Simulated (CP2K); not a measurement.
# CH4BBr (SMILES BCBr) at PM6

What is the vertical electron affinity of CH4BBr at PM6? 

The results are computed with CP2K 2026.2.

2 further runs of the same task are left out: 2 set aside as unsound or not needed.

## 1. The system as given

The species is CH4BBr (7 atoms), meant as a singlet with charge 0. SMILES: `BCBr`. The coordinates come from a GFN2-xTB relaxation.

Bond lengths: B1–C2 1.562 Å, C2–Br3 1.966 Å, B1–H4 1.171 Å, B1–H5 1.171 Å, C2–H6 1.084 Å, C2–H7 1.084 Å. Angles: B1–C2–Br3 76.6°, B1–C2–H6 122.0°, B1–C2–H7 122.0°, Br3–C2–H6 107.6°, Br3–C2–H7 107.6°, C2–B1–H4 119.2°, C2–B1–H5 119.3°, H6–C2–H7 111.7°, H4–B1–H5 120.8°.

## 2. Energy and gradient at PM6

qs.inp reads:

```
&GLOBAL
   PROJECT_NAME qs
   RUN_TYPE ENERGY_FORCE
   PRINT_LEVEL MEDIUM
&END GLOBAL

&FORCE_EVAL
   METHOD QUICKSTEP
   &DFT
      &QS
         METHOD PM6
         EPS_DEFAULT 1.0E-10
         &SE
            &COULOMB
               CUTOFF [angstrom] 50
               RC_RANGE [angstrom] 0
            &END COULOMB
            &EXCHANGE
               CUTOFF [angstrom] 50
               RC_RANGE [angstrom] 0
            &END EXCHANGE
         &END SE
      &END QS
      &POISSON
         PERIODIC NONE
         POISSON_SOLVER ANALYTIC
      &END POISSON
      &SCF
         SCF_GUESS ATOMIC
         EPS_SCF 1.0E-07
         MAX_SCF 80
         ADDED_MOS 2
         &DIAGONALIZATION
            ALGORITHM STANDARD
         &END DIAGONALIZATION
         &MIXING
            METHOD DIRECT_P_MIXING
            ALPHA 0.4
         &END MIXING
      &END SCF
      # extra output
      &PRINT
         &MOMENTS
            PERIODIC F
            REFERENCE COM
            MAX_MOMENT 1
         &END MOMENTS
         &MO ON
            ENERGIES T
            OCCUPATION_NUMBERS T
            NDIGITS 6
            &EACH
               QS_SCF 0
            &END EACH
            ADD_LAST NUMERIC
         &END MO
         &HIRSHFELD OFF
         &END HIRSHFELD
      &END PRINT
   &END DFT
   &SUBSYS
      # vacuum box
      &CELL
         ABC 14.5 14.6 14.6
         PERIODIC NONE
      &END CELL
      &COORD
         UNIT bohr
         B     -0.4246593    -1.5019921    -0.3787956
         C      0.8873587     0.9582423     0.5874592
         Br    -2.2113008     2.2149102    -1.0295795
         H      0.1576410    -2.3354180    -2.3453013
         H     -1.7187248    -2.6499063     0.9998163
         H      2.4802466     1.7953154    -0.3906631
         H      0.8294386     1.5188485     2.5570829
      &END COORD
      &TOPOLOGY
         &CENTER_COORDINATES
         &END CENTER_COORDINATES
      &END TOPOLOGY
   &END SUBSYS
   # extra output
   &PRINT
      &FORCES ON
      &END FORCES
   &END PRINT
&END FORCE_EVAL
```

Started as:

```
OMP_NUM_THREADS=1 cp2k.psmp -i qs.inp -o qs.out
```

The log of the run:

```text
CP2K| version string:                                       CP2K version 2026.2
[...]
 GLOBAL| Method name                                                        CP2K
[...]
 GLOBAL| Run type                                                   ENERGY_FORCE
[...]
                             - Atoms:                                          7
[...]
                             - Spherical basis functions:                     21
[...]
 Number of electrons:                                                         18
[...]
     1 P_Mix/Diag. 0.40E+00    0.0     0.78539119       -13.2533062684 -1.33E+01
[...]
    18 DIIS/Diag.  0.77E-07    0.0     0.00000009       -16.8939010344 -1.49E-13
  *** SCF run converged in    18 steps ***
  Core-core repulsion energy [eV]:                            743.09758803514035
  Core Hamiltonian energy [eV]:                              -698.93822263152822
  Two-electron integral energy [eV]:                        -1007.73158257072635
  Electronic energy [eV]:                                   -1202.80401391689134
  Total energy [eV]:                                         -459.70642588175099
  Atomic reference energy [eV]:                               460.17898424117533
  Heat of formation [kcal/mol]:                                10.89745551427286
[...]
 SE_DIPOLE| Moment [Debye]         -0.38599250      -1.24785489      -0.33343483
 SE_DIPOLE| Derivative [a.u.]       0.00000000       0.00000000       0.00000000
 ENERGY| Total FORCE_EVAL ( QS ) energy [hartree]            -16.893901034400749
 FORCES| Atomic forces [hartree/bohr]
 FORCES|   Atom     x               y               z               |f|
 FORCES|      1  9.76302159E-03 -6.89093259E-03  4.26201240E-03   1.26872492E-02
 FORCES|      2  3.87891416E-03  7.55749587E-03  3.03883586E-03   9.02198661E-03
 FORCES|      3 -2.35274908E-02  1.45188607E-02 -1.18316368E-02   3.00720429E-02
 FORCES|      4  2.48493377E-03 -2.42230246E-03 -8.68426963E-03   9.35195082E-03
 FORCES|      5 -6.15613606E-03 -4.10557008E-03  6.56522671E-03   9.89221505E-03
 FORCES|      6  8.28164717E-03 -4.05174463E-03  7.03793954E-04   9.24649341E-03
 FORCES|      7  5.27511013E-03 -4.60580682E-03  5.94603748E-03   9.18670806E-03
 FORCES| Sum    -3.74700271E-16  3.05311332E-16 -2.77555756E-17
 FORCES| Total atomic force                                       4.84133942E-16
[...]
```

Run time: 0.24 s. Hardware: 1 thread of Arm Neoverse V2, shared host.

## 3. The doublet anion, same level

Changes to qs.inp since step 2:

```diff
@@ -5,3 +5,2 @@
 &END GLOBAL
-
 &FORCE_EVAL
@@ -9,2 +8,5 @@
    &DFT
+      CHARGE -1
+      MULTIPLICITY 2
+      LSD T
       &QS
@@ -30,13 +32,12 @@
          EPS_SCF 1.0E-07
-         MAX_SCF 80
-         ADDED_MOS 2
-         &DIAGONALIZATION
-            ALGORITHM STANDARD
-         &END DIAGONALIZATION
-         &MIXING
-            METHOD DIRECT_P_MIXING
-            ALPHA 0.4
-         &END MIXING
+         MAX_SCF 40
+         &OT
+            MINIMIZER DIIS
+            PRECONDITIONER FULL_ALL
+         &END OT
+         &OUTER_SCF
+            EPS_SCF 1.0E-07
+            MAX_SCF 10
+         &END OUTER_SCF
       &END SCF
-      # extra output
       &PRINT
@@ -47,11 +48,7 @@
          &END MOMENTS
-         &MO ON
-            ENERGIES T
-            OCCUPATION_NUMBERS T
-            NDIGITS 6
-            &EACH
-               QS_SCF 0
-            &END EACH
-            ADD_LAST NUMERIC
-         &END MO
+         &MO_CUBES
+            NLUMO 5
+            NHOMO -1
+            WRITE_CUBE F
+         &END MO_CUBES
          &HIRSHFELD OFF
@@ -61,3 +58,2 @@
    &SUBSYS
-      # vacuum box
       &CELL
@@ -81,3 +77,2 @@
    &END SUBSYS
-   # extra output
    &PRINT
```

Started as:

```
OMP_NUM_THREADS=1 cp2k.psmp -i qs.inp > qs.out 2>&1
```

The log of the run:

```text
CP2K| version string:                                       CP2K version 2026.2
[...]
 GLOBAL| Method name                                                        CP2K
[...]
 GLOBAL| Run type                                                   ENERGY_FORCE
[...]
                             - Atoms:                                          7
[...]
                             - Spherical basis functions:                     21
[...]
 Number of electrons:                                                         10
[...]
     1 OT DIIS     0.15E+00    0.0     0.17358802       -13.3189766269 -1.33E+01
[...]
    14 OT DIIS     0.15E+00    0.0     0.00000007       -16.9339822265 -4.74E-12
  *** SCF run converged in    14 steps ***
  Core-core repulsion energy [eV]:                            743.09758803514035
  Core Hamiltonian energy [eV]:                              -729.93837843896733
  Two-electron integral energy [eV]:                         -947.91260036261235
  Electronic energy [eV]:                                   -1203.89467862027345
  Total energy [eV]:                                         -460.79709058513311
  Atomic reference energy [eV]:                               460.17898424117533
  Heat of formation [kcal/mol]:                               -14.25387203936898
[...]
 SE_DIPOLE| Moment [Debye]          1.55510467      -2.68713425       0.61811944
 SE_DIPOLE| Derivative [a.u.]       0.00000000       0.00000000       0.00000000
 *** WARNING in qs_scf_post_se.F:140 :: Printing of MO cube files not ***
 *** implemented for Semi-Empirical method.                           ***
 ENERGY| Total FORCE_EVAL ( QS ) energy [hartree]            -16.933982226490869
 FORCES| Atomic forces [hartree/bohr]
 FORCES|   Atom     x               y               z               |f|
 FORCES|      1  1.95956703E-02  2.87465965E-02  1.31257010E-02   3.71838827E-02
 FORCES|      2  4.66078330E-02 -3.30861398E-02  2.31378592E-02   6.16631435E-02
 FORCES|      3 -6.36378873E-02  2.52135434E-02 -3.32841422E-02   7.61139776E-02
 FORCES|      4  1.08869417E-03 -3.45494262E-03 -7.19442949E-03   8.05491770E-03
 FORCES|      5 -5.54293657E-03 -4.80412129E-03  4.47134594E-03   8.59049834E-03
 FORCES|      6 -4.40798276E-04 -6.51675269E-03  2.41344051E-03   6.96326531E-03
 FORCES|      7  2.32942469E-03 -6.09818354E-03 -2.66977492E-03   7.05278385E-03
 FORCES| Sum    -4.16333634E-17  2.22044605E-16  2.22044605E-16
 FORCES| Total atomic force                                       3.16766397E-16
[...]
```

It took 0.83 s on 1 thread of Arm Neoverse V2, shared host.

## 4. Outcome

Level: PM6.

```
                                                 quantity           value
                             singlet CH4BBr: total energy    -16.89390 Eh
                            singlet CH4BBr: dipole moment          1.35 D
                              singlet CH4BBr: HOMO energy       -10.91 eV
                              singlet CH4BBr: LUMO energy        -0.76 eV
                            singlet CH4BBr: HOMO–LUMO gap        10.14 eV
singlet CH4BBr: heat of formation at this unrelaxed shape   10.9 kcal/mol
                 singlet CH4BBr: largest force on an atom      1.546 eV/Å
                              doublet anion: total energy    -16.93398 Eh
 doublet anion: heat of formation at this unrelaxed shape  -14.3 kcal/mol
                  doublet anion: largest force on an atom      3.914 eV/Å
        vertical electron affinity (to the doublet anion)        1.091 eV
```

In words: At fixed nuclei the extra electron is bound by 1.09 eV (105 kJ/mol). The largest force (singlet CH4BBr) is 1.55 eV/Å: the shape isn't a stationary point for this species at this level. A minimal valence basis can't be trusted even for the sign of an electron affinity.
